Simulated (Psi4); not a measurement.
# CH4ClGeO (SMILES [CH3][Ge]([OH])[Cl]): UHF/3-21G

Aim: the vertical ionisation energy of CH4ClGeO at UHF/3-21G, from 2 runs. 

Program for the calculation: Psi4 1.11.

1 further run of the same task is left out (set aside as unsound or not needed). Runs told in other sessions of the task aren't counted.

## (1) The structure to begin with

CH4ClGeO: 8 atoms, total charge 0, spin state doublet. As SMILES, `[CH3][Ge]([OH])[Cl]`. Geometry: relaxed at PBE0-D4/def2-TZVP. This is one conformer, not always the lowest.

Bond lengths: C1–Ge2 1.958 Å, Ge2–O3 1.780 Å, Ge2–Cl4 2.184 Å, C1–H5 1.090 Å, C1–H6 1.092 Å, C1–H7 1.089 Å, O3–H8 0.961 Å. Angles: C1–Ge2–O3 104.8°, C1–Ge2–Cl4 109.0°, O3–Ge2–Cl4 106.9°, Ge2–C1–H5 109.2°, Ge2–C1–H6 107.2°, Ge2–C1–H7 109.9°, Ge2–O3–H8 113.2°, H5–C1–H6 110.0°, H5–C1–H7 110.2°, H6–C1–H7 110.2°.

## (2) Energy and forces at UHF/3-21G

The input, job.py:

```python
import psi4

psi4.set_memory(2200000000)
psi4.set_num_threads(1)
psi4.core.set_output_file('output.dat', False)

m = psi4.geometry("""
0 2
C      0.13228083     2.33400074    -0.08673843
Ge    -1.25005383    -1.04596341     0.51532831
O      1.35039829    -2.84328193     1.66295899
Cl    -2.35667745    -2.70627678    -3.09801701
H      0.79274011     3.12258345     1.69716303
H      1.71379262     2.12140655    -1.39386199
H     -1.31298171     3.54550416    -0.90876929
H      1.10473389    -4.63587613     1.50630069
units au
symmetry c1
""")

options = {'basis': '3-21G', 'reference': 'uhf', 'puream': True, 'e_convergence': 1e-09, 'd_convergence': 1e-08, 'scf_type': 'pk', 'maxiter': 100}
psi4.set_options(options)

e, wfn = psi4.gradient('hf', return_wfn=True)
psi4.oeprop(wfn, 'MULLIKEN_CHARGES', 'LOWDIN_CHARGES', 'QUADRUPOLE')
print('gradient / Eh bohr^-1')
print(e.np.round(6))
print(f'energy = {wfn.energy():.10f} Eh')
```

Command:

```bash
$ python job.py
```

output.dat:

```text
[...]
  Running in c1 symmetry.
[...]
  Nuclear repulsion =  363.285753823170523
[...]
  Multiplicity = 2
[...]
  Nalpha       = 34
  Nbeta        = 33
[...]
    Number of basis functions: 61
[...]
   @UHF iter   1: -2636.78682830006665   -4.48466e+00   1.26972e-02 ADIIS/DIIS
[...]
   @UHF iter  15: -2637.13760881385269   -4.54747e-12   5.10614e-09 DIIS
[...]
   @S^2 Observed:                7.555697503E-01
[...]
    Orbital Energies [Eh]
    ---------------------
    Alpha Occupied:
       1A   -402.774840     2A   -104.085456     3A    -51.997478
       4A    -46.010438     5A    -46.008795     6A    -46.007938
       7A    -20.458633     8A    -11.187142     9A    -10.479673
      10A     -7.944189    11A     -7.939377    12A     -7.938911
      13A     -7.215992    14A     -5.170707    15A     -5.167776
      16A     -5.164816    17A     -1.621643    18A     -1.617501
      19A     -1.615820    20A     -1.614320    21A     -1.612319
      22A     -1.329268    23A     -1.088762    24A     -0.975889
      25A     -0.723019    26A     -0.625377    27A     -0.592541
      28A     -0.580424    29A     -0.538337    30A     -0.518262
      31A     -0.489295    32A     -0.459159    33A     -0.450787
      34A     -0.339665
[...]
  @UHF Final Energy: -2637.13760881385269
   => Energetics <=
    Nuclear Repulsion Energy =            363.2857538231705234
    One-Electron Energy =               -4396.7749115905044164
    Two-Electron Energy =                1396.3515489534811422
    Total Energy =                      -2637.1376088138526939
  UHF NO Occupations:
  HONO-2 :   32  A 1.9990509
  HONO-1 :   33  A 1.9987465
  HONO-0 :   34  A 1.0000000
  LUNO+0 :   35  A 0.0012535
  LUNO+1 :   36  A 0.0009491
[...]
  -Total Gradient:
     Atom            X                  Y                   Z
    ------   -----------------  -----------------  -----------------
       1        0.005708957259     0.002535721842     0.000949469099
       2       -0.031787160745    -0.006955030876    -0.031297414599
       3        0.028470812788    -0.012024097502     0.011071904516
       4        0.008366390615     0.009886222985     0.023944335644
       5        0.000723672306     0.000342538693     0.005946745067
       6        0.003572748823    -0.004058471228    -0.003802186890
       7       -0.006042725735     0.000406184999    -0.001766674937
       8       -0.009012695316     0.009866931091    -0.005046177926
[...]
 Multipole Moments:
 ------------------------------------------------------------------------------------
     Multipole            Electronic (a.u.)      Nuclear  (a.u.)        Total (a.u.)
 ------------------------------------------------------------------------------------
 L = 1.  Multiply by 2.5417464519 to convert [e a0] to [Debye]
 Dipole X            :         -4.9669918            4.8220520           -0.1449398
 Dipole Y            :         -3.5687856            4.0071201            0.4383345
 Dipole Z            :          2.6201861           -1.6786892            0.9414969
 Magnitude           :                                                    1.0485996
 L = 2.  Multiply by 1.3450342976 to convert [e a0^2] to [Debye ang]
 Quadrupole XX       :       -135.4168243          100.6211679          -34.7956564
 Quadrupole XY       :        -35.9756480           34.9972577           -0.9783903
[...]
  Mulliken Charges: (a.u.)
   Center  Symbol    Alpha    Beta     Spin     Total
       1     C     3.59136  3.45035  0.14101 -1.04170
       2    GE    15.73663 14.99728  0.73934  1.26609
       3     O     4.45169  4.35907  0.09262 -0.81076
       4    CL     8.80205  8.74879  0.05326 -0.55084
       5     H     0.37148  0.38455 -0.01306  0.24397
       6     H     0.37759  0.36746  0.01013  0.25495
       7     H     0.37389  0.38713 -0.01324  0.23897
       8     H     0.29531  0.30537 -0.01006  0.39932
   Total alpha = 34.00000, Total beta = 33.00000, Total charge = -0.00000
[...]
```

On the terminal:

```text
gradient / Eh bohr^-1
[[ 0.005709  0.002536  0.000949]
 [-0.031787 -0.006955 -0.031297]
 [ 0.028471 -0.012024  0.011072]
 [ 0.008366  0.009886  0.023944]
 [ 0.000724  0.000343  0.005947]
 [ 0.003573 -0.004058 -0.003802]
 [-0.006043  0.000406 -0.001767]
 [-0.009013  0.009867 -0.005046]]
energy = -2637.1376088139 Eh
```

Run time: 2 s. Hardware: 1 thread of AMD EPYC 9R45 (Zen 5), shared host; peak memory 0.22 GiB.

## (3) The singlet cation: the energy at HF/3-21G

The input, ch4clgeo.xyz:

```xyz
8
CH4ClGeO
C      0.070000     1.235100    -0.045900
Ge    -0.661500    -0.553500     0.272700
O      0.714600    -1.504600     0.880000
Cl    -1.247100    -1.432100    -1.639400
H      0.419500     1.652400     0.898100
H      0.906900     1.122600    -0.737600
H     -0.694800     1.876200    -0.480900
H      0.584600    -2.453200     0.797100
```

The input, run.py:

```python
import psi4

psi4.set_memory('2200 MB')
psi4.set_num_threads(1)
psi4.core.set_output_file('run.log', False)

with open('ch4clgeo.xyz') as f:
    atoms = ''.join(f.readlines()[2:])
molecule = psi4.geometry('1 1\n' + atoms + 'symmetry c1\nno_reorient\nno_com')

psi4.set_options({
    'basis': '3-21G',
    'puream': True,
    'e_convergence': 1e-09,
    'd_convergence': 1e-08,
    'scf_type': 'pk',
})

result, w = psi4.energy("scf", return_wfn=True)
psi4.oeprop(w, "MAYER_INDICES", "WIBERG_LOWDIN_INDICES", "LOWDIN_CHARGES")
print('E =', round(result, 9))
```

Command:

```bash
$ python run.py
```

run.log:

```text
[...]
  Running in c1 symmetry.
[...]
  Nuclear repulsion =  363.285753670846702
[...]
  Multiplicity = 1
[...]
  Nalpha       = 33
  Nbeta        = 33
[...]
    Number of basis functions: 61
[...]
   @RHF iter   1: -2636.57863763854675   -4.27647e+00   1.17185e-02 ADIIS/DIIS
[...]
   @RHF iter  13: -2636.82622507779206   -1.81899e-11   8.65784e-09 DIIS
[...]
    Orbital Energies [Eh]
    ---------------------
    Doubly Occupied:
       1A   -403.063815     2A   -104.323518     3A    -52.284753
       4A    -46.297480     5A    -46.296378     6A    -46.295711
       7A    -20.712640     8A    -11.416731     9A    -10.716046
      10A     -8.178605    11A     -8.174836    12A     -8.174564
      13A     -7.498424    14A     -5.453291    15A     -5.450015
      16A     -5.447645    17A     -1.903887    18A     -1.902022
      19A     -1.899774    20A     -1.896805    21A     -1.894367
      22A     -1.560961    23A     -1.309451    24A     -1.185781
      25A     -0.945648    26A     -0.839955    27A     -0.800674
      28A     -0.791839    29A     -0.743533    30A     -0.732294
      31A     -0.685166    32A     -0.673241    33A     -0.661819
[...]
  @RHF Final Energy: -2636.82622507779206
   => Energetics <=
    Nuclear Repulsion Energy =            363.2857536708467023
    One-Electron Energy =               -4379.8006206071131601
    Two-Electron Energy =                1379.6886418584745115
    Total Energy =                      -2636.8262250777920599
[...]
 Multipole Moments:
 ------------------------------------------------------------------------------------
     Multipole            Electronic (a.u.)      Nuclear  (a.u.)        Total (a.u.)
 ------------------------------------------------------------------------------------
 L = 1.  Multiply by 2.5417464519 to convert [e a0] to [Debye]
 Dipole X            :         64.7298070          -66.1700831           -1.4402761
 Dipole Y            :         83.4900049          -84.0661674           -0.5761625
 Dipole Z            :         23.4749074          -22.4917093            0.9831980
 Magnitude           :                                                    1.8365829
[...]
```

On the terminal:

```text
E = -2636.826225078
```

Wall time 1.4 s (1 thread of AMD EPYC 9R45 (Zen 5), shared host); peak memory 0.22 GiB.

## (4) Summary of results

At UHF/3-21G:

| quantity | value |
| --- | --- |
| doublet CH4ClGeO: total energy | -2637.13761 Eh |
| doublet CH4ClGeO: dipole moment | 2.67 D |
| doublet CH4ClGeO: HOMO energy (highest over α and β) | -9.24 eV |
| doublet CH4ClGeO: LUMO energy (lowest over α and β) | 0.36 eV |
| doublet CH4ClGeO: ⟨S²⟩ | 0.756 |
| doublet CH4ClGeO: largest force on an atom | 2.322 eV/Å |
| singlet cation: total energy | -2636.82623 Eh |
| singlet cation: HOMO energy | -18.01 eV |
| singlet cation: LUMO energy | -7.63 eV |
| singlet cation: HOMO–LUMO gap | 10.38 eV |
| vertical ionisation energy (to the singlet cation) | 8.473 eV |

In words: The vertical ionisation energy comes to 8.47 eV (818 kJ/mol). The largest force (doublet CH4ClGeO) is 2.32 eV/Å: the shape isn't a stationary point for this species at this level. Mulliken charges (doublet CH4ClGeO) run from -1.04 on C1 to +1.27 on Ge2; they depend strongly on the basis. With no_com the log's rotational constants are taken about the origin, not the centre of mass, so they aren't the molecule's.
